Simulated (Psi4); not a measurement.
**N12-SX-D3(0)/3-21G run of CH5Sb (SMILES [CH3][SbH2])**

Aim: the energy change on altering one bond length of CH5Sb at N12-SX-D3(0)/3-21G, from 2 runs. 

Program for the calculation: Psi4 1.11.

6 further runs of the same task are left out: 2 that didn't finish, 4 set aside as unsound or not needed.

### Step 1. The structure to begin with

The species is CH5Sb (7 atoms), meant as a singlet with charge 0. SMILES: `[CH3][SbH2]`. Geometry: relaxed at PBE0-D4/def2-TZVP.

Bond lengths: C1–Sb2 2.162 Å, C1–H3 1.090 Å, C1–H4 1.090 Å, C1–H5 1.088 Å, Sb2–H6 1.711 Å, Sb2–H7 1.711 Å. Angles: C1–Sb2–H6 94.2°, C1–Sb2–H7 94.2°, Sb2–C1–H3 108.7°, Sb2–C1–H4 108.7°, Sb2–C1–H5 111.0°, H6–Sb2–H7 91.2°, H3–C1–H4 108.9°, H3–C1–H5 109.8°, H4–C1–H5 109.7°.

### Step 2. A single-point energy at N12-SX-D3(0)/3-21G

The input, input.inp:

```
memory 1.6 GB

molecule mol {
  0 1
  C
  Sb 1 R2
  H 1 R3 2 A3
  H 1 R4 3 A4 2 D4
  H 1 R5 3 A5 4 D5
  H 2 R6 1 A6 5 D6
  H 2 R7 6 A7 1 D7

  R2 = 2.161708
  R3 = 1.089841
  A3 = 108.69781
  R4 = 1.089861
  A4 = 108.87169
  D4 = -118.23486
  R5 = 1.087758
  A5 = 109.75412
  D5 = -120.14193
  R6 = 1.711069
  A6 = 94.16847
  D6 = 46.0555
  R7 = 1.71101
  A7 = 91.20609
  D7 = 94.28823
  no_reorient
  no_com
}

set {
  basis 3-21G
  reference rks
  scf_type pk
}

energy_value, wavefunction = energy("n12-sx-d3", return_wfn=True)
print_variables()
```

Started as:

```sh
$ psi4 -n 1 input.inp input.out
```

input.out:

```text
[...]
  Running in c1 symmetry.
[...]
  Nuclear repulsion =  149.213108663325841
[...]
  Multiplicity = 1
[...]
  Nalpha       = 31
  Nbeta        = 31
[...]
    Number of basis functions: 52
[...]
   @RKS iter   1: -6322.40385448035795   -3.26329e+00   1.47627e-02 ADIIS/DIIS
[...]
   @RKS iter   8: -6322.70537448968298   -6.04723e-09   5.92435e-08 DIIS
[...]
    Orbital Energies [Eh]
    ---------------------
    Doubly Occupied:
       1A   -1069.960219     2A   -158.878137     3A   -148.369403
       4A   -148.369121     5A   -148.368426     6A    -31.188929
       7A    -26.698881     8A    -26.698774     9A    -26.696396
      10A    -18.944691    11A    -18.944366    12A    -18.942885
      13A    -18.942659    14A    -18.941791    15A    -10.155975
      16A     -5.169724    17A     -3.651124    18A     -3.650340
      19A     -3.643258    20A     -1.303960    21A     -1.303063
      22A     -1.296996    23A     -1.296851    24A     -1.292982
      25A     -0.697309    26A     -0.527002    27A     -0.408168
      28A     -0.406377    29A     -0.323468    30A     -0.308944
      31A     -0.227203
[...]
  @RKS Final Energy: -6322.70537448968298
   => Energetics <=
    Nuclear Repulsion Energy =            149.2131086633258406
    One-Electron Energy =               -9015.5267808725584473
    Two-Electron Energy =                2668.3566442874498534
    DFT Exchange-Correlation Energy =    -124.7472480993193784
    Empirical Dispersion Energy =          -0.0010984685812859
    VV10 Nonlocal Energy =                  0.0000000000000000
    Total Energy =                      -6322.7053744896838907
[...]
 Multipole Moments:
 ------------------------------------------------------------------------------------
     Multipole            Electronic (a.u.)      Nuclear  (a.u.)        Total (a.u.)
 ------------------------------------------------------------------------------------
 L = 1.  Multiply by 2.5417464519 to convert [e a0] to [Debye]
 Dipole X            :          2.0182810           -2.0689099           -0.0506289
 Dipole Y            :          1.2196760           -1.2501158           -0.0304398
 Dipole Z            :          9.7098421          -10.0493271           -0.3394849
 Magnitude           :                                                    0.3445866
[...]
```

Wall time 5.4 s (1 thread of Intel Xeon Platinum 8488C (Sapphire Rapids), shared host); peak memory 0.39 GiB.

### Step 3. The distorted shape

The input, ch5sb.json:

```json
{
  "schema_name": "qcschema_input",
  "schema_version": 1,
  "molecule": {
    "schema_name": "qcschema_molecule",
    "schema_version": 2,
    "symbols": ["C", "Sb", "H", "H", "H", "H", "H"],
    "geometry": [-1.18602235, -0.70381716, -0.73284335, 1.23055942, 0.5405675, 2.3166077, -0.83015669, -2.91301282, -1.08621458, -3.14888088, -0.42621639, -0.17442928, -0.79919541, 0.3466816, -2.45684049, 0.74546672, 3.68374896, 1.73324924, 3.90981312, 0.5481264, 0.50662802],
    "molecular_charge": 0,
    "molecular_multiplicity": 1,
    "fix_com": true,
    "fix_orientation": true
  },
  "driver": "energy",
  "model": {
    "method": "n12-sx-d3zero2b",
    "basis": "3-21G"
  },
  "keywords": {
    "reference": "rks",
    "scf_type": "pk"
  }
}
```

Started as:

```sh
$ psi4 --qcschema ch5sb.json -n 1 --memory 1600MB
```

stdout:

```text
[...]
  Running in c1 symmetry.
[...]
  Nuclear repulsion =  148.654075367851220
[...]
  Multiplicity = 1
[...]
  Nalpha       = 31
  Nbeta        = 31
[...]
    Number of basis functions: 52
[...]
   @RKS iter   1: -6322.40086976178372   -3.29714e+00   1.46130e-02 DIIS/ADIIS
[...]
   @RKS iter   8: -6322.69897115830827   -6.76937e-09   7.94423e-08 DIIS
[...]
    Orbital Energies [Eh]
    ---------------------
    Doubly Occupied:
       1A   -1069.960575     2A   -158.878503     3A   -148.369769
       4A   -148.369486     5A   -148.368791     6A    -31.189321
       7A    -26.699278     8A    -26.699158     9A    -26.696784
      10A    -18.945078    11A    -18.944752    12A    -18.943275
      13A    -18.943039    14A    -18.942174    15A    -10.166636
      16A     -5.170147    17A     -3.651524    18A     -3.650771
      19A     -3.643691    20A     -1.304360    21A     -1.303487
      22A     -1.297427    23A     -1.297281    24A     -1.293416
      25A     -0.690009    26A     -0.525888    27A     -0.407711
      28A     -0.394378    29A     -0.322738    30A     -0.308019
      31A     -0.227534
[...]
  @RKS Final Energy: -6322.69897115830827
   => Energetics <=
    Nuclear Repulsion Energy =            148.6540753678512203
    One-Electron Energy =               -9014.4198613395783468
    Two-Electron Energy =                2667.7875926763363168
    DFT Exchange-Correlation Energy =    -124.7196446409632671
    Empirical Dispersion Energy =          -0.0011332219549494
    VV10 Nonlocal Energy =                  0.0000000000000000
    Total Energy =                      -6322.6989711583091776
[...]
 Multipole Moments:
 ------------------------------------------------------------------------------------
     Multipole            Electronic (a.u.)      Nuclear  (a.u.)        Total (a.u.)
 ------------------------------------------------------------------------------------
 L = 1.  Multiply by 2.5417464519 to convert [e a0] to [Debye]
 Dipole X            :        -55.6921576           55.5194432           -0.1727144
 Dipole Y            :        -24.6284529           24.5853673           -0.0430856
 Dipole Z            :       -112.5522211          112.2723255           -0.2798956
 Magnitude           :                                                    0.3317050
[...]
```

The result, in JSON:

```text
{
 "driver": "energy",
 "model": {
  "method": "n12-sx-d3zero2b",
  "basis": "3-21G"
 },
 "success": true,
 "return_result": -6322.698971158308,
 "properties": {
  "calcinfo_nbasis": 52,
  "calcinfo_nmo": 52,
  "calcinfo_nalpha": 31,
  "calcinfo_nbeta": 31,
  "calcinfo_natom": 7,
  "nuclear_repulsion_energy": 148.65407536785122,
  "return_energy": -6322.698971158308,
  "scf_one_electron_energy": -9014.419861339578,
  "scf_two_electron_energy": 2667.7875926763363,
  "scf_xc_energy": -124.71964464096327,
  "scf_dispersion_correction_energy": -0.0011332219549493598,
  "scf_dipole_moment": [-0.17271443765336159, -0.04308558054367495, -0.27989560620844145],
  "scf_total_energy": -6322.698971158308,
  "scf_iterations": 8
 }
}
```

Run time: 5.1 s. Hardware: 1 thread of Intel Xeon Platinum 8488C (Sapphire Rapids), shared host; peak memory 0.39 GiB.

### Step 4. What came out

At N12-SX-D3(0)/3-21G:

| quantity | value |
| --- | --- |
| first shape: total energy | -6322.70537 Eh |
| first shape: dipole moment | 0.88 D |
| first shape: HOMO energy | -6.18 eV |
| first shape: LUMO energy | 0.09 eV |
| first shape: HOMO–LUMO gap | 6.28 eV |
| first shape: dispersion energy | -2.88 kJ/mol |
| distorted shape: total energy | -6322.69897 Eh |
| distorted shape: dipole moment | 0.84 D |
| distorted shape: HOMO energy | -6.19 eV |
| distorted shape: LUMO energy | 0.07 eV |
| distorted shape: HOMO–LUMO gap | 6.26 eV |
| distorted shape: dispersion energy | -2.98 kJ/mol |
| energy change with the C1–H3 bond stretched from 1.090 to 1.199 Å | 0.174 eV |

In words: With the C1–H3 bond stretched from 1.090 to 1.199 Å the energy rises by 0.17 eV (16.8 kJ/mol). The first shape isn't relaxed at this level, so the change isn't measured from a minimum. Relativity is left out (first shape) although the molecule holds a heavy atom. Relativity is left out (distorted shape) although the molecule holds a heavy atom.
